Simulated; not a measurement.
# B7C: one candidate of a structure search, part 2 of 2

The task: take a trial cell of B7C to zero force and stress.

DFT PBE, scalar-relativistic, plane waves, PAW. The steps go on from the part before.

## (5) Spin check on a coarse mesh

Contents of input.yaml:

```yaml
crystal:
  lattice:
    - [-2.322922891, 2.322922891, 2.322922891]
    - [2.322922891, -2.322922891, 2.322922891]
    - [2.322922891, 2.322922891, -2.322922891]
  atoms:
    - { symbol: B, position: [0.0, 0.5, 0.5] }
    - { symbol: B, position: [0.5, 0.5, 0.0] }
    - { symbol: B, position: [0.5, 0.0, 0.5] }
    - { symbol: B, position: [0.0, 0.0, 0.5] }
    - { symbol: B, position: [0.0, 0.5, 0.0] }
    - { symbol: B, position: [0.5, 0.0, 0.0] }
    - { symbol: B, position: [0.5, 0.5, 0.5] }
    - { symbol: C, position: [0.0, 0.0, 0.0], spin: 1.0 }
basis:
  ecutwfc: 420
kpoints:
  mp_grid: { grid: [6, 6, 6] }
hamiltonian:
  xc: pbe
scf:
  occupations: { method: gaussian, width: 0.1 }
  lower_state_search: "off"
output:
  forces: true
  stress: true
  eigenvalues: true
  populations: true
magnetization:
  spin_polarized: true
```

Launch:

```sh
$ dft run input.yaml --threads 1 --pin off --max-ram 2048MiB --backend cpu --events-out ev --progress --plain --runs-dir out
```

Log, shortened:

```text
[...]
SCF converged after 15 iterations
Magnetization: 0.0000 μB (12.5000 up, 12.5000 down)
Absolute magnetization: 0.0000 μB (∫|ρ↑−ρ↓|, with the PAW one-centre terms)
Spin contamination: 0.0000 ħ² per cell (⟨S²⟩ above its minimum at these occupations)
[...]
Free energy (F): -1325.945899 eV
[...]
E sigma→0 (E₀):  -1325.941563 eV
Entropy (-TS):   -0.008672 eV (-1.084 meV/atom)
Fermi energy:    13.376922 eV
[...]
--- Forces (eV/Å), atoms counted from 1 ---
  atom   1  B      0.00000000    -0.00000000    -0.00000000
  atom   2  B      0.00000000     0.00000000     0.00000000
  atom   3  B      0.00000000     0.00000000    -0.00000000
  atom   4  B      0.00000000     0.00000000    -0.00000000
  atom   5  B      0.00000000    -0.00000000     0.00000000
  atom   6  B      0.00000000     0.00000000    -0.00000000
  atom   7  B      0.00000000     0.00000000     0.00000000
  atom   8  C     -0.00000000     0.00000000    -0.00000000
[...]
--- Stress (GPa, compression-positive) ---
        0.033484      -0.000000      -0.000000
        0.000000       0.033484      -0.000000
        0.000000      -0.000000       0.033484
  P = ⅓ Tr σ = 0.0335 GPa (0.335 kbar)
--- Band table (eV; the first three rows and the last of 32) ---
  k-point 0 ↑: bands = ["-5.4875", "4.0559", "4.0559", "4.0559", "4.4607", "4.4607", "4.4607", "4.9315", "8.8728", "8.8728", "8.8735", "8.8735", "8.8735", "13.3571", "13.3571", "13.3571", "20.4023", "20.4023", "20.4023", "21.9246", "21.9246"]
[...]
--- Löwdin populations: 8 sites ---
  site symbol       q [e]    m [muB]
     0      B      2.9722     0.0000
     1      B      2.9722     0.0000
     2      B      2.9722     0.0000
     3      B      2.9392    -0.0000
     4      B      2.9392    -0.0000
     5      B      2.9392    -0.0000
     6      B      2.9392    -0.0000
     7      C      4.1516     0.0000
  spilling = 0.007002 (of n_electrons = 25.000000)
```

It took 3.5 s on 1 thread of Arm Neoverse V2, shared host; peak memory 0.29 GiB.

By site:

```tsv
atom	Löwdin electrons
B1	2.97
B2	2.97
B3	2.97
B4	2.94
B5	2.94
B6	2.94
B7	2.94
C8	4.15
```

The Löwdin counts miss 0.18 of the 25 electrons, which the atomic orbitals do not span, so they are no charges.

The same cell is solved with trial moments on C. The largest site moment that stays is 0.00 μB and the cell's total 0.00 μB. The workflow keeps spin only above 0.25 μB on a site, so the next run goes without spin.

## (6) Relaxation on the finer mesh

The end of the coarse run is made exact in the group found at a tolerance of 0.06 Å and reduced to its primitive cell.

input.yaml: that of step 5 with these lines changed.

```diff
@@ -13,3 +13,3 @@
     - { symbol: B, position: [0.5, 0.5, 0.5] }
-    - { symbol: C, position: [0.0, 0.0, 0.0], spin: 1.0 }
+    - { symbol: C, position: [0.0, 0.0, 0.0] }
 basis:
@@ -17,3 +17,3 @@
 kpoints:
-  mp_grid: { grid: [6, 6, 6] }
+  mp_grid: { grid: [12, 12, 12] }
 hamiltonian:
@@ -22,3 +22,2 @@
   occupations: { method: gaussian, width: 0.1 }
-  lower_state_search: "off"
 output:
@@ -27,4 +26,6 @@
   eigenvalues: true
-  populations: true
-magnetization:
-  spin_polarized: true
+relax:
+  adjacent_minimum: "off"
+  f_tol: 0.01
+  max_steps: 80
+  cell: { stress_tol: 0.05 }
```

Launch:

```sh
$ dft run input.yaml --threads 1 --pin off --max-ram 2048MiB --backend cpu --events-out ev --progress --plain --runs-dir out
```

Log:

```text
Warning: RAYON_NUM_THREADS=1 ignored (pool sized by the plan → 1); use --threads N
Engine: dft, aarch64-unknown-linux-gnu
Pseudopotentials: kind: paw
Pseudopotential: B, paw, valence charge 3, recommended cutoff 420 eV (normal), B.paw
Pseudopotential: C, paw, valence charge 4, recommended cutoff 420 eV (normal), C.paw
Functional definition: PBE
  parameter kappa = 0.804
  parameter beta = 0.06672455060314922
  exchange = pbe_x(kappa = kappa, mu = beta*pi^2/3)
  correlation = pbe_c(beta = beta)
Crystal: 8 atoms, lattice volume = 50.138 Å³
Basis set: ecut = 420 eV, 959 PW (Γ), exchange–correlation on 54×54×54 points (8 copies of the dense FFT grid, shifted against one another)
Bands: 21, of which v1, the nominal top of the filled ones, is band 13 counted from 1 (12 counted from 0)
Symmetry: 48 space group operations
Space group: Im-3m (ITA 229), of the structure as read, at distance tolerance 3.7e-5 Å
k-points: 72 of 1728
Non-local potential: B, projectors of the file, l = 0: 2, l = 1: 2, l = 2: 1
Non-local potential: C, projectors of the file, l = 0: 2, l = 1: 2, l = 2: 1
PAW form: soft (Blöchl's): semilocal exchange-correlation on the pseudo side does not see the compensation charge
PAW one-centre angular grid: B, 110 points (default); XC on 64 Gauss nodes
PAW one-centre angular grid: C, 110 points (default); XC on 64 Gauss nodes
Initial density: superposition of atomic densities (neutral atoms: chi_scale 0, normalization atom), corrected by the library's trained network
Initial wavefunctions: pseudopotential atomic-orbital guess
Functional: x = pbe(κ = 0.804, μ = 0.2195149727645171), c = pbe(β = 0.06672455060314922)
SCF iter   1: F=—  HF=-1325.962047 eV  |F-HF|=—  |Δ(HF+E_count)|=         —  Δρ=7.53e-3  dr2=3.73e-2  ethr=1.77e-3  ⟨swp⟩=4.2  Hψ=6658  notcnv=0  defer=1
preconditioner: auto → Kerker (q_TF=auto, 2.430 Å⁻¹)  [metal: Δε(μ)=0.019 eV  Ē_g=10.940 eV  σ=0.100 eV  W_gap=0.11  n_scr=12 (ndim 8)  ℏωp=26.2 eV  f_vac=0.000  D(μ)=2.54/eV (n_scr^D=18)]
SCF iter   2: F=—  HF=-1325.954621 eV  |F-HF|=—  |Δ(HF+E_count)|=   7.43e-3  Δρ=3.15e-3  dr2=3.81e-3  ethr=1.49e-4  ⟨swp⟩=1.0  Hψ=2088  notcnv=0  defer=15
SCF iter   3: F=—  HF=-1325.953827 eV  |F-HF|=—  |Δ(HF+E_count)|=   7.95e-4  Δρ=1.24e-3  dr2=4.98e-4  ethr=1.52e-5  ⟨swp⟩=1.6  Hψ=1650  notcnv=0  defer=15
SCF iter   4: F=—  HF=-1325.953718 eV  |F-HF|=—  |Δ(HF+E_count)|=   1.09e-4  Δρ=1.17e-4  dr2=4.29e-6  ethr=1.99e-6  ⟨swp⟩=2.1  Hψ=2095  notcnv=0  defer=15
SCF iter   5: F=—  HF=-1325.953707 eV  |F-HF|=—  |Δ(HF+E_count)|=   1.08e-5  Δρ=1.43e-5  dr2=7.21e-8  ethr=1.72e-8  ⟨swp⟩=2.3  Hψ=2243  notcnv=0  defer=15
SCF iter   6: F=-1325.953707 eV  HF=-1325.953707 eV  |F-HF|=1.10e-10  |Δ(HF+E_count)|=   7.78e-9  Δρ=1.58e-6  dr2=5.13e-10  ethr=2.88e-10  ⟨swp⟩=5.8  Hψ=6371  notcnv=0
SCF 1 converged in 6 iterations: F = -1325.953707 eV  dr2 = 5.13e-10
relax step   1: F+E_penalty+E_count = -1325.95370749 eV  Δ(F+E_penalty+E_count) = +0.000e0 eV  max|allowed force component| = 1.672e-30 eV/Å  Δτ_max = 0.0000 Å  P = +0.594 GPa  Ω = 50.138 Å³  (6 SCF iters, dr2 threshold 1.00e-7 eV, accepted)
Crystal: 8 atoms, lattice volume = 50.203 Å³
Initial density: handed on by an earlier stage of this run
Initial wavefunctions: those handed on with the density
iter 1 solved again at ethr=1.20e-8 eV; its pass at ethr=3.10e-3 eV (dr2=3.00e-6 eV) is discarded
SCF iter   1: F=—  HF=-1325.953750 eV  |F-HF|=—  |Δ(HF+E_count)|=         —  Δρ=6.69e-5  dr2=3.04e-6  ethr=1.20e-8  ⟨swp⟩=2.2  Hψ=8323  notcnv=0
preconditioner: auto → Kerker (q_TF=auto, 2.429 Å⁻¹)  [metal: Δε(μ)=0.015 eV  Ē_g=10.927 eV  σ=0.100 eV  W_gap=0.08  n_scr=12 (ndim 8)  ℏωp=26.2 eV  f_vac=0.000  D(μ)=2.55/eV (n_scr^D=18)]
SCF iter   2: F=-1325.953742 eV  HF=-1325.953742 eV  |F-HF|=3.76e-7  |Δ(HF+E_count)|=   8.56e-6  Δρ=3.79e-5  dr2=5.99e-7  ethr=3.20e-9  ⟨swp⟩=2.9  Hψ=4490  notcnv=0
SCF 2 converged in 2 iterations: F = -1325.953742 eV  dr2 = 5.99e-7
relax step   2: F+E_penalty+E_count = -1325.95374150 eV  Δ(F+E_penalty+E_count) = -3.401e-5 eV  max|allowed force component| = 6.765e-30 eV/Å  Δτ_max = 0.0000 Å  P = +0.311 GPa  Ω = 50.203 Å³  energy of the carried Pulay correction = -1.493e-4 eV  (2 SCF iters, dr2 threshold 8.00e-7 eV, accepted)
Crystal: 8 atoms, lattice volume = 50.274 Å³
iter 1 solved again at ethr=2.70e-8 eV; its pass at ethr=3.10e-3 eV (dr2=6.76e-6 eV) is discarded
SCF iter   1: F=—  HF=-1325.953657 eV  |F-HF|=—  |Δ(HF+E_count)|=         —  Δρ=1.08e-4  dr2=6.85e-6  ethr=2.70e-8  ⟨swp⟩=1.9  Hψ=8027  notcnv=0
preconditioner: auto → Kerker (q_TF=auto, 2.428 Å⁻¹)  [metal: Δε(μ)=0.004 eV  Ē_g=10.916 eV  σ=0.100 eV  W_gap=0.02  n_scr=12 (ndim 8)  ℏωp=26.2 eV  f_vac=0.000  D(μ)=2.55/eV (n_scr^D=18)]
SCF iter   2: F=—  HF=-1325.953647 eV  |F-HF|=—  |Δ(HF+E_count)|=   9.69e-6  Δρ=6.45e-5  dr2=1.68e-6  ethr=2.70e-8  ⟨swp⟩=1.0  Hψ=1512  notcnv=0
SCF iter   3: F=-1325.953646 eV  HF=-1325.953646 eV  |F-HF|=1.21e-7  |Δ(HF+E_count)|=   6.21e-7  Δρ=1.36e-5  dr2=1.60e-7  ethr=9.66e-10  ⟨swp⟩=2.1  Hψ=5177  notcnv=0
SCF 3 converged in 3 iterations: F = -1325.953646 eV  dr2 = 1.60e-7
relax step   3: F+E_penalty+E_count = -1325.95364609 eV  Δ(F+E_penalty+E_count) = +9.541e-5 eV  max|allowed force component| = 7.282e-30 eV/Å  Δτ_max = 0.0000 Å  P = -0.002 GPa  Ω = 50.274 Å³  energy of the carried Pulay correction = -3.131e-4 eV  (3 SCF iters, dr2 threshold 2.42e-7 eV, accepted)
Initial wavefunctions: pseudopotential atomic-orbital guess (no wavefunctions were taken with the density)
iter 1 solved again at ethr=5.21e-9 eV; its pass at ethr=3.10e-3 eV (dr2=1.30e-6 eV) is discarded
SCF iter   1: F=—  HF=-1325.953958 eV  |F-HF|=—  |Δ(HF+E_count)|=         —  Δρ=1.71e-5  dr2=1.80e-7  ethr=5.21e-9  ⟨swp⟩=3.2  Hψ=10668  notcnv=0
SCF iter   2: F=—  HF=-1325.953950 eV  |F-HF|=—  |Δ(HF+E_count)|=   7.90e-6  Δρ=9.05e-6  dr2=3.13e-8  ethr=7.19e-10  ⟨swp⟩=1.2  Hψ=1570  notcnv=0
SCF iter   3: F=—  HF=-1325.953950 eV  |F-HF|=—  |Δ(HF+E_count)|=   1.83e-9  Δρ=2.93e-6  dr2=4.12e-9  ethr=1.25e-10  ⟨swp⟩=1.0  Hψ=1515  notcnv=0
SCF iter   4: F=-1325.953950 eV  HF=-1325.953950 eV  |F-HF|=1.21e-11  |Δ(HF+E_count)|=  8.02e-10  Δρ=3.37e-7  dr2=1.60e-11  ethr=1.00e-12  ⟨swp⟩=3.7  Hψ=6500  notcnv=0
SCF 4 converged in 4 iterations: F = -1325.953950 eV  dr2 = 1.60e-11
relax step   4: F+E_penalty+E_count = -1325.95394975 eV  Δ(F+E_penalty+E_count) = -3.037e-4 eV  max|allowed force component| = 3.316e-30 eV/Å  Δτ_max = 0.0000 Å  P = +0.005 GPa  Ω = 50.274 Å³  stress off target by 5.04e-3 GPa  SCF on the basis re-selected at this cell (its energy is not comparable with the rows above)  (4 SCF iters)
basis re-selected at this cell: Δ(F+E_penalty+E_count) = -3.037e-4 eV, ΔP = +0.007 GPa vs the last step (what re-selecting the basis moved, of the pressure what is left beyond the Pulay correction that the steps carried, after the strain that the cell walked since its last selection, with what the two solves' SCF thresholds leave and, on support functions, any second-order correction that the steps lacked; it is no measure of the basis error at this ecutwfc). This SCF's stress stands 5.04e-3 GPa from its target on what of the cell is left free (relax.cell.stress_tol is 5.00e-2 GPa) and its largest allowed force component is 3.32e-30 eV/Å (relax.f_tol is 1.00e-2 eV/Å): within both
SCF converged after 4 iterations
Free energy (F): -1325.953950 eV
Harris-Foulkes:  -1325.953950 eV  (|F-HF|=1.21e-11)
Internal energy: -1325.941175 eV  (E = F + TS)
E sigma→0 (E₀):  -1325.947562 eV
Entropy (-TS):   -0.012775 eV (-1.597 meV/atom)
Fermi energy:    13.181151 eV
--- Per-component energies (eV) ---
  E_band       = 141.965496
  E_kinetic    = 409.511955
  E_local      = -58.006853  (includes V_loc(G=0)·N_el)
  E_nonlocal   = 111.833696
  E_hartree    = 12.456724
  E_xc         = -271.020777
  E_vxc        = -324.525832  (∫ρ·V_xc dr)
  E_paw        = -646.063410  (= ΣΔE_a)
  E_vpaw       = -21.760930  (= ΣTr[D̂ρ^β])
  E_aug_tail   = -0.000012  (compensation charges beyond the density's cutoff)
  E_ewald      = -884.652500
  E_smearing   = -0.012775  (= −TS)
  E_closure    = -0.000000  (closes the sum)
  Σ components = -1325.953950   (vs F -1325.953950, Δ=0.00e0)
--- Forces (eV/Å), atoms counted from 1 ---
  atom   1  B      0.00000000    -0.00000000     0.00000000
  atom   2  B      0.00000000     0.00000000     0.00000000
  atom   3  B      0.00000000    -0.00000000     0.00000000
  atom   4  B      0.00000000    -0.00000000     0.00000000
  atom   5  B      0.00000000    -0.00000000    -0.00000000
  atom   6  B      0.00000000    -0.00000000     0.00000000
  atom   7  B      0.00000000    -0.00000000    -0.00000000
  atom   8  C      0.00000000    -0.00000000    -0.00000000
  max |Σ_I F_I| component: 7.13e-30 eV/Å
--- Stress (GPa, compression-positive) ---
        0.005041       0.000000       0.000000
        0.000000       0.005041      -0.000000
        0.000000      -0.000000       0.005041
  P = ⅓ Tr σ = 0.0050 GPa (0.050 kbar)
--- Band table (eV; the first three rows and the last of 72) ---
  k-point 0: bands = ["-5.4924", "4.0554", "4.0554", "4.0554", "4.4241", "4.4241", "4.4241", "4.9129", "8.8061", "8.8061", "8.8413", "8.8413", "8.8413", "13.3174", "13.3174", "13.3174", "20.3400", "20.3400", "20.3400", "21.8740", "21.8740"]
  k-point 1: bands = ["-5.4159", "3.2327", "3.9587", "4.0253", "4.0929", "4.3151", "4.4369", "5.6306", "8.9097", "9.0504", "9.0776", "9.0905", "9.5118", "12.9470", "13.1348", "13.3981", "20.0722", "20.2334", "20.2339", "21.6904", "21.7291"]
  k-point 2: bands = ["-5.1871", "1.9777", "3.5102", "3.7243", "3.8423", "4.0558", "4.6312", "6.6174", "9.1947", "9.7164", "9.7284", "9.7680", "11.0857", "12.0193", "12.6514", "13.6382", "19.2907", "19.8054", "19.8929", "21.0667", "21.1041"]
  k-point 71: bands = ["-1.4687", "0.5030", "0.5030", "0.5030", "0.6150", "0.6150", "10.3512", "10.3512", "10.3512", "11.0234", "11.0234", "11.0234", "13.3190", "15.8329", "17.6465", "17.6465", "17.6465", "19.5666", "19.5666", "19.5666", "19.5748"]
--- Relaxed structure (3 steps of the walk, 3 accepted, 1 SCFs on fresh bases) ---
  F+E_penalty+E_count = -1325.95394975 eV   max|allowed force component| = 3.316e-30 eV/Å   (the final SCF, on the basis selected at the relaxed cell)
  cell:  # Å, volume = 50.2743 Å³
    - [-2.325030570373704, 2.325030570373704, 2.325030570373704]
    - [2.325030570373704, -2.325030570373704, 2.325030570373704]
    - [2.325030570373704, 2.325030570373704, -2.325030570373704]
  atoms:
    - { symbol: B, position: [-3.748974907808374e-35, 0.5, 0.5] }
    - { symbol: B, position: [0.5, 0.5, 1.1437696502059034e-35] }
    - { symbol: B, position: [0.5, 1.0771413496730164e-35, 0.5] }
    - { symbol: B, position: [0.0, 0.0, 0.5] }
    - { symbol: B, position: [0.0, 0.5, 0.0] }
    - { symbol: B, position: [0.5, 0.0, 0.0] }
    - { symbol: B, position: [0.5, 0.5, 0.5] }
    - { symbol: C, position: [-1.7289736050390783e-38, 3.8880821073976195e-37, 3.5633724303158133e-37] }
```

Run time: 12 s. Hardware: 1 thread of Arm Neoverse V2, shared host; peak memory 0.34 GiB.

Relaxation path:

```
step  E - E(step 1) (eV/cell)  largest force component (eV/Å)  pressure (GPa)  volume (Å³)
   1                   0.0000                          0.0000            0.59        50.14
   2                   0.0000                          0.0000            0.31        50.20
   3                   0.0001                          0.0000            0.00        50.27
   4                  -0.0002                          0.0000            0.01        50.27
```

Step 1 is the start. Step 4 repeats the geometry before it on a plane-wave basis chosen anew for that cell, so its energy need not be comparable with the rows above.

Lengths and angles in the start's conventional setting:

|  | before | after | change |
| --- | --- | --- | --- |
| a (Å) | 4.646 | 4.650 | +0.1 % |
| b (Å) | 4.646 | 4.650 | +0.1 % |
| c (Å) | 4.646 | 4.650 | +0.1 % |
| volume (Å³/atom) | 6.27 | 6.28 | +0.3 % |
| shortest distance (Å) | 2.012 | 2.014 | +0.1 % |
| space group (0.01 Å) | Im-3m | Im-3m | same |

Forces and stress were held to the start's 48 operations: a distortion of lower symmetry was not tested.

## (7) Results

This closing draws on all 2 parts. Changes of volume or cell count from the first structure of part 1.

| quantity | value |
| --- | --- |
| symmetry at the end (tolerance 0.05 Å) | space group Im-3m (No. 229) |
| conventional cell | a = 4.650 Å, b = 4.650 Å, c = 4.650 Å, α = 90.00°, β = 90.00°, γ = 90.00° |
| volume | 6.28 Å³/atom |
| energy over the elements | +2.05 eV/atom |
| gap on the mesh | none (metal) |

The space group Im-3m (No. 229) is kept, and the volume per atom shrinks by 26.6 % from the first guess. The formation energy is positive, so the separate elements lie lower. No finished test with a distortion of lower symmetry is shown, so the end may be a saddle point. Other magnetic orders were not searched.
